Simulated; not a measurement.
# Ca2GePd3: one candidate structure, part 2 of 3

Where does Ca2GePd3 go from the start given, MAX phase (312) type (P6_3/mmc, No. 194)?

DFT PBE, scalar-relativistic, plane waves, PAW. The steps go on from the part before.

## Step 3: Rough relaxation on the coarse mesh

The input, input.yaml:

```yaml
crystal:
  lattice:
    - [3.549862075, 0.0, 0.0]
    - [-1.7749310375, 3.0742707368, 0.0]
    - [0.0, 0.0, 20.4666315072]
  atoms:
    - { symbol: Ca, position: [0.3333333333, 0.6666666667, 0.928] }
    - { symbol: Ca, position: [0.6666666667, 0.3333333333, 0.428] }
    - { symbol: Ca, position: [0.6666666667, 0.3333333333, 0.072] }
    - { symbol: Ca, position: [0.3333333333, 0.6666666667, 0.572] }
    - { symbol: Ge, position: [0.0, 0.0, 0.25] }
    - { symbol: Ge, position: [0.0, 0.0, 0.75] }
    - { symbol: Pd, position: [0.0, 0.0, 0.5] }
    - { symbol: Pd, position: [0.0, 0.0, 0.0] }
    - { symbol: Pd, position: [0.3333333333, 0.6666666667, 0.365] }
    - { symbol: Pd, position: [0.6666666667, 0.3333333333, 0.865] }
    - { symbol: Pd, position: [0.6666666667, 0.3333333333, 0.635] }
    - { symbol: Pd, position: [0.3333333333, 0.6666666667, 0.135] }
basis:
  ecutwfc: 420
kpoints:
  mp_grid: { grid: [6, 6, 1] }
hamiltonian:
  xc: pbe
scf:
  occupations: { method: gaussian, width: 0.1 }
  lower_state_search: "off"
output:
  forces: true
  stress: true
  eigenvalues: true
relax:
  adjacent_minimum: "off"
  f_tol: 0.04
  max_steps: 70
  cell: { stress_tol: 0.4 }
```

Command:

```console
$ dft run input.yaml --threads 1 --pin off --max-ram 2560MiB --backend cpu --events-out ev --progress --plain --runs-dir out
```

Output:

```text
Warning: RAYON_NUM_THREADS=1 ignored (pool sized by the plan → 1); use --threads N
Engine: dft, aarch64-unknown-linux-gnu
Pseudopotentials: kind: paw
Pseudopotential: Ca, paw, valence charge 10, recommended cutoff 420 eV (normal), Ca.paw
Pseudopotential: Ge, paw, valence charge 14, recommended cutoff 420 eV (normal), Ge.paw
Pseudopotential: Pd, paw, valence charge 18, recommended cutoff 420 eV (normal), Pd.paw
Functional definition: PBE
  parameter kappa = 0.804
  parameter beta = 0.06672455060314922
  exchange = pbe_x(kappa = kappa, mu = beta*pi^2/3)
  correlation = pbe_c(beta = beta)
Crystal: 12 atoms, lattice volume = 223.357 Å³
Basis set: ecut = 420 eV, 4335 PW (Γ), exchange–correlation on 48×48×288 points (8 copies of the dense FFT grid, shifted against one another)
Bands: 106, of which v1, the nominal top of the filled ones, is band 88 counted from 1 (87 counted from 0)
Symmetry: 24 space group operations
Space group: P63/mmc (ITA 194), of the structure as read, at distance tolerance 6.1e-5 Å
k-points: 7 of 36
Non-local potential: Ca, projectors of the file, l = 0: 3, l = 1: 2, l = 2: 2
Non-local potential: Ge, projectors of the file, l = 0: 2, l = 1: 2, l = 2: 3, l = 3: 1
Non-local potential: Pd, projectors of the file, l = 0: 2, l = 1: 2, l = 2: 2, l = 3: 1
PAW form: soft (Blöchl's): semilocal exchange-correlation on the pseudo side does not see the compensation charge
PAW one-centre angular grid: Ca, 110 points (default); XC on 64 Gauss nodes
PAW one-centre angular grid: Ge, 590 points (default); XC on 64 Gauss nodes
PAW one-centre angular grid: Pd, 590 points (default); XC on 64 Gauss nodes
Initial density: superposition of atomic densities (neutral atoms: chi_scale 0, normalization atom), corrected by the library's trained network
Initial wavefunctions: pseudopotential atomic-orbital guess
Functional: x = pbe(κ = 0.804, μ = 0.2195149727645171), c = pbe(β = 0.06672455060314922)
SCF iter   1: F=—  HF=-57687.250961 eV  |F-HF|=—  |Δ(HF+E_count)|=         —  Δρ=4.38e-3  dr2=9.13e-2  ethr=1.77e-3  ⟨swp⟩=6.9  Hψ=2885  notcnv=0  defer=6
preconditioner: auto → Kerker (q_TF=auto, 2.622 Å⁻¹)  [metal: Δε(μ)=0.015 eV  Ē_g=13.352 eV  σ=0.100 eV  W_gap=0.09  n_scr=82 (ndim 8)  ℏωp=27.2 eV  f_vac=0.000  D(μ)=4.31/eV (n_scr^D=12)]
SCF iter   2: F=—  HF=-57687.249899 eV  |F-HF|=—  |Δ(HF+E_count)|=   1.06e-3  Δρ=2.83e-3  dr2=4.73e-2  ethr=5.18e-5  ⟨swp⟩=1.6  Hψ=872  notcnv=0  defer=12
SCF iter   3: F=—  HF=-57687.244817 eV  |F-HF|=—  |Δ(HF+E_count)|=   5.08e-3  Δρ=1.53e-3  dr2=1.54e-2  ethr=2.69e-5  ⟨swp⟩=1.7  Hψ=680  notcnv=0  defer=12
SCF iter   4: F=—  HF=-57687.242530 eV  |F-HF|=—  |Δ(HF+E_count)|=   2.29e-3  Δρ=8.05e-4  dr2=2.89e-3  ethr=8.74e-6  ⟨swp⟩=2.0  Hψ=916  notcnv=0  defer=12
SCF iter   5: F=—  HF=-57687.242134 eV  |F-HF|=—  |Δ(HF+E_count)|=   3.95e-4  Δρ=2.79e-4  dr2=2.17e-4  ethr=1.64e-6  ⟨swp⟩=2.0  Hψ=892  notcnv=0  defer=12
SCF iter   6: F=—  HF=-57687.242118 eV  |F-HF|=—  |Δ(HF+E_count)|=   1.65e-5  Δρ=1.13e-4  dr2=7.73e-5  ethr=1.23e-7  ⟨swp⟩=2.0  Hψ=1169  notcnv=0  defer=12
SCF iter   7: F=—  HF=-57687.242349 eV  |F-HF|=—  |Δ(HF+E_count)|=   2.31e-4  Δρ=4.47e-5  dr2=1.45e-5  ethr=4.39e-8  ⟨swp⟩=1.9  Hψ=721  notcnv=0  defer=12
SCF iter   8: F=—  HF=-57687.242348 eV  |F-HF|=—  |Δ(HF+E_count)|=   1.08e-6  Δρ=1.20e-5  dr2=2.21e-6  ethr=8.21e-9  ⟨swp⟩=2.0  Hψ=842  notcnv=0  defer=12
SCF iter   9: F=—  HF=-57687.242348 eV  |F-HF|=—  |Δ(HF+E_count)|=   1.11e-7  Δρ=6.46e-6  dr2=6.18e-7  ethr=1.25e-9  ⟨swp⟩=1.1  Hψ=667  notcnv=0  defer=12
SCF iter  10: F=-57687.242348 eV  HF=-57687.242348 eV  |F-HF|=4.58e-8  |Δ(HF+E_count)|=   4.32e-8  Δρ=2.77e-6  dr2=1.70e-8  ethr=5.68e-11  ⟨swp⟩=8.0  Hψ=3575  notcnv=0
SCF 1 converged in 10 iterations: F = -57687.242348 eV  dr2 = 1.70e-8
relax step   1: F+E_penalty+E_count = -57687.24234763 eV  Δ(F+E_penalty+E_count) = +0.000e0 eV  max|allowed force component| = 3.989e0 eV/Å  Δτ_max = 0.0000 Å  P = +23.584 GPa  Ω = 223.357 Å³  (10 SCF iters, dr2 threshold 1.00e-7 eV, accepted)
[... from here on, the SCF cycles and remarks between the steps are left out ...]
relax step   2: F+E_penalty+E_count = -57692.41829323 eV  Δ(F+E_penalty+E_count) = -5.176e0 eV  max|allowed force component| = 2.829e0 eV/Å  Δτ_max = 0.1946 Å  P = +8.725 GPa  Ω = 248.300 Å³  energy of the carried Pulay correction = -6.194e-3 eV  (10 SCF iters, dr2 threshold 1.20e-6 eV, accepted)
relax step   3: F+E_penalty+E_count = -57694.81833402 eV  Δ(F+E_penalty+E_count) = -2.400e0 eV  max|allowed force component| = 2.329e0 eV/Å  Δτ_max = 0.1948 Å  P = +3.932 GPa  Ω = 256.257 Å³  energy of the carried Pulay correction = -8.035e-3 eV  (7 SCF iters, dr2 threshold 1.20e-6 eV, accepted)
relax step   4: F+E_penalty+E_count = -57696.63039596 eV  Δ(F+E_penalty+E_count) = -1.812e0 eV  max|allowed force component| = 2.007e0 eV/Å  Δτ_max = 0.1949 Å  P = +1.562 GPa  Ω = 259.084 Å³  energy of the carried Pulay correction = -8.675e-3 eV  (7 SCF iters, dr2 threshold 1.20e-6 eV, accepted)
relax step   5: F+E_penalty+E_count = -57698.15091295 eV  Δ(F+E_penalty+E_count) = -1.521e0 eV  max|allowed force component| = 1.648e0 eV/Å  Δτ_max = 0.1950 Å  P = +0.784 GPa  Ω = 259.059 Å³  energy of the carried Pulay correction = -8.669e-3 eV  (8 SCF iters, dr2 threshold 1.20e-6 eV, accepted)
relax step   6: F+E_penalty+E_count = -57699.18971202 eV  Δ(F+E_penalty+E_count) = -1.039e0 eV  max|allowed force component| = 6.271e-1 eV/Å  Δτ_max = 0.1967 Å  P = +1.491 GPa  Ω = 258.976 Å³  energy of the carried Pulay correction = -8.651e-3 eV  (9 SCF iters, dr2 threshold 1.20e-6 eV, accepted)
relax step   7: F+E_penalty+E_count = -57699.21910183 eV  Δ(F+E_penalty+E_count) = -2.939e-2 eV  max|allowed force component| = 1.359e0 eV/Å  Δτ_max = 0.1619 Å  P = +2.784 GPa  Ω = 261.804 Å³  energy of the carried Pulay correction = -9.283e-3 eV  (7 SCF iters, dr2 threshold 1.20e-6 eV, accepted)
relax step   8: F+E_penalty+E_count = -57699.44698797 eV  Δ(F+E_penalty+E_count) = -2.279e-1 eV  max|allowed force component| = 7.849e-2 eV/Å  Δτ_max = 0.0640 Å  P = -0.615 GPa  Ω = 267.400 Å³  energy of the carried Pulay correction = -1.051e-2 eV  (7 SCF iters, dr2 threshold 1.20e-6 eV, accepted)
relax step   9: F+E_penalty+E_count = -57699.45206837 eV  Δ(F+E_penalty+E_count) = -5.080e-3 eV  max|allowed force component| = 2.847e-2 eV/Å  Δτ_max = 0.0025 Å  P = -0.007 GPa  Ω = 265.021 Å³  energy of the carried Pulay correction = -9.994e-3 eV  (7 SCF iters, dr2 threshold 1.20e-6 eV, accepted)
relax step  10: F+E_penalty+E_count = -57699.46782704 eV  Δ(F+E_penalty+E_count) = -1.576e-2 eV  max|allowed force component| = 2.958e-2 eV/Å  Δτ_max = 0.0000 Å  P = +0.111 GPa  Ω = 265.021 Å³  stress off target by 2.42e-1 GPa  SCF on the basis re-selected at this cell (its energy is not comparable with the rows above)  (8 SCF iters)
basis re-selected at this cell: Δ(F+E_penalty+E_count) = -1.576e-2 eV, ΔP = +0.118 GPa vs the last step (what re-selecting the basis moved, of the pressure what is left beyond the Pulay correction that the steps carried, after the strain that the cell walked since its last selection, with what the two solves' SCF thresholds leave and, on support functions, any second-order correction that the steps lacked; it is no measure of the basis error at this ecutwfc). The dense FFT grid was sized anew with the basis: this SCF ran on 25×25×150 points, the steps before it on 24×24×144, so part of this shift can come from that change (see relax.cell in the input reference). This SCF's stress stands 2.42e-1 GPa from its target on what of the cell is left free (relax.cell.stress_tol is 4.00e-1 GPa) and its largest allowed force component is 2.96e-2 eV/Å (relax.f_tol is 4.00e-2 eV/Å): within both
SCF converged after 8 iterations
Free energy (F): -57699.467827 eV
Harris-Foulkes:  -57699.467827 eV  (|F-HF|=1.28e-9)
Internal energy: -57699.449739 eV  (E = F + TS)
E sigma→0 (E₀):  -57699.458783 eV
Entropy (-TS):   -0.018088 eV (-1.507 meV/atom)
Fermi energy:    11.353274 eV
--- Per-component energies (eV) ---
  E_band       = -2406.789905
  E_kinetic    = 4432.739120
  E_local      = -25492.526313  (includes V_loc(G=0)·N_el)
  E_nonlocal   = 2394.156157
  E_hartree    = 10607.049873
  E_xc         = -1712.702764
  E_vxc        = -2083.873543  (∫ρ·V_xc dr)
  E_paw        = -29980.077846  (= ΣΔE_a)
  E_vpaw       = -2871.384237  (= ΣTr[D̂ρ^β])
  E_aug_tail   = 0.001657  (compensation charges beyond the density's cutoff)
  E_ewald      = -17948.089623
  E_smearing   = -0.018088  (= −TS)
  E_closure    = -0.000000  (closes the sum)
  Σ components = -57699.467827   (vs F -57699.467827, Δ=0.00e0)
--- Forces (eV/Å), atoms counted from 1 ---
  atom   1  Ca    -0.00000000     0.00000000    -0.00246388
  atom   2  Ca     0.00000000    -0.00000000    -0.00246388
  atom   3  Ca     0.00000000    -0.00000000     0.00246388
  atom   4  Ca    -0.00000000     0.00000000     0.00246388
  atom   5  Ge    -0.00000000     0.00000000    -0.00000000
  atom   6  Ge     0.00000000    -0.00000000     0.00000000
  atom   7  Pd     0.00000000    -0.00000000     0.00000000
  atom   8  Pd    -0.00000000     0.00000000     0.00000000
  atom   9  Pd     0.00000000    -0.00000000    -0.02957989
  atom  10  Pd    -0.00000000     0.00000000    -0.02957989
  atom  11  Pd     0.00000000     0.00000000     0.02957989
  atom  12  Pd     0.00000000    -0.00000000     0.02957989
  max |Σ_I F_I| component: 2.20e-17 eV/Å
--- Stress (GPa, compression-positive) ---
        0.045106      -0.000000       0.000000
       -0.000000       0.045106      -0.000000
        0.000000      -0.000000       0.242236
  P = ⅓ Tr σ = 0.1108 GPa (1.108 kbar)
--- Band table (eV; the first three rows and the last of 7) ---
  k-point 0: bands = ["-73.2188", "-73.2188", "-73.2104", "-73.2104", "-72.6163", "-72.6163", "-39.0815", "-39.0815", "-38.9772", "-38.9772", "-38.9381", "-38.9381", "-38.9381", "-38.9381", "-38.9279", "-38.9279", "-38.9279", "-38.9279", "-38.5031", "-38.5031", "-38.3152", "-38.3152", "-38.3152", "-38.3152", "-29.5913", "-29.5913", "-29.5881", "-29.5881", "-13.4323", "-13.4323", "-13.4323", "-13.4323", "-13.4137", "-13.4137", "-13.4137", "-13.4137", "-13.3950", "-13.3950", "-10.6092", "-10.6090", "-10.5754", "-10.5752", "-10.5668", "-10.5668", "-10.5668", "-10.5668", "-10.5612", "-10.5612", "-10.5611", "-10.5611", "1.1722", "1.1733", "6.1361", "6.2842", "6.9121", "7.2051", "7.3732", "7.3773", "7.3773", "7.3804", "7.3804", "7.4591", "8.1550", "8.1955", "8.2246", "8.2246", "8.2304", "8.2304", "8.3789", "8.3789", "8.3894", "8.3894", "8.4489", "8.6731", "8.7680", "8.7680", "8.8073", "8.8073", "8.9257", "8.9257", "8.9749", "8.9749", "8.9792", "8.9792", "9.0754", "9.0754", "9.9598", "10.8395", "11.5996", "12.6753", "13.7109", "14.1427", "14.2449", "14.2449", "14.4006", "14.4006", "14.8712", "14.8712", "15.0524", "15.0524", "15.1539", "15.3653", "15.4617", "15.4617", "15.5540", "15.5540"]
[... 3 lines left out ...]
--- Relaxed structure (9 steps of the walk, 9 accepted, 1 SCFs on fresh bases) ---
  F+E_penalty+E_count = -57699.46782704 eV   max|allowed force component| = 2.958e-2 eV/Å   (the final SCF, on the basis selected at the relaxed cell)
  cell:  # Å, volume = 265.0208 Å³
    - [3.715068485289016, 1.2019342245786653e-33, -2.178505782048831e-33]
    - [-1.857534242644508, 3.2173436850592636, 1.0241962927642232e-33]
    - [-9.31180922570337e-33, -2.8850748846398604e-49, 22.17255538068823]
  atoms:
    - { symbol: Ca, position: [0.3333333333333333, 0.6666666666666666, 0.9129413619409408] }
    - { symbol: Ca, position: [0.6666666666666666, 0.3333333333333333, 0.41294136194094094] }
    - { symbol: Ca, position: [0.6666666666666666, 0.3333333333333333, 0.08705863805905895] }
    - { symbol: Ca, position: [0.3333333333333333, 0.6666666666666666, 0.5870586380590589] }
    - { symbol: Ge, position: [1.483229283135051e-33, -8.629695175785824e-33, 0.25] }
    - { symbol: Ge, position: [-8.24367383642619e-33, 7.99517955847491e-33, 0.7499999999999999] }
    - { symbol: Pd, position: [-3.2077215467210613e-34, 2.3612159841995095e-34, 0.5] }
    - { symbol: Pd, position: [-1.5227943026870752e-33, -8.432292733993007e-34, 1.7658046173099295e-21] }
    - { symbol: Pd, position: [0.3333333333333333, 0.6666666666666666, 0.31257642444726785] }
    - { symbol: Pd, position: [0.6666666666666666, 0.3333333333333333, 0.8125764244472681] }
    - { symbol: Pd, position: [0.6666666666666666, 0.3333333333333333, 0.687423575552732] }
    - { symbol: Pd, position: [0.3333333333333333, 0.6666666666666666, 0.18742357555273206] }
```

Wall time 2.4 min (1 thread of Arm Neoverse V1, shared host); peak memory 0.58 GiB.

Relaxation path:

```csv
step,E - E(step 1) (eV/cell),largest force component (eV/Å),pressure (GPa),volume (Å³)
1,0.0000,3.9890,23.58,223.36
2,-5.1759,2.8285,8.72,248.30
3,-7.5760,2.3295,3.93,256.26
4,-9.3880,2.0065,1.56,259.08
5,-10.9086,1.6484,0.78,259.06
6,-11.9474,0.6271,1.49,258.98
7,-11.9768,1.3589,2.78,261.80
8,-12.2046,0.0785,-0.62,267.40
9,-12.2097,0.0285,-0.01,265.02
10,-12.2255,0.0296,0.11,265.02
```

Step 1 is the start. Step 10 repeats the geometry before it on a plane-wave basis chosen anew for that cell, so its energy need not be comparable with the rows above.

|  | before | after | change |
| --- | --- | --- | --- |
| a (Å) | 3.550 | 3.715 | +4.7 % |
| b (Å) | 3.550 | 3.715 | +4.7 % |
| c (Å) | 20.467 | 22.173 | +8.3 % |
| volume (Å³/atom) | 18.61 | 22.09 | +18.7 % |
| shortest distance (Å) | 2.421 | 2.555 | +5.5 % |
| space group (0.01 Å) | P6_3/mmc | P6_3/mmc | same |

Forces and stress were held to the start's 24 operations: a distortion of lower symmetry was not tested.

(Part 2 of 3 ends here.)
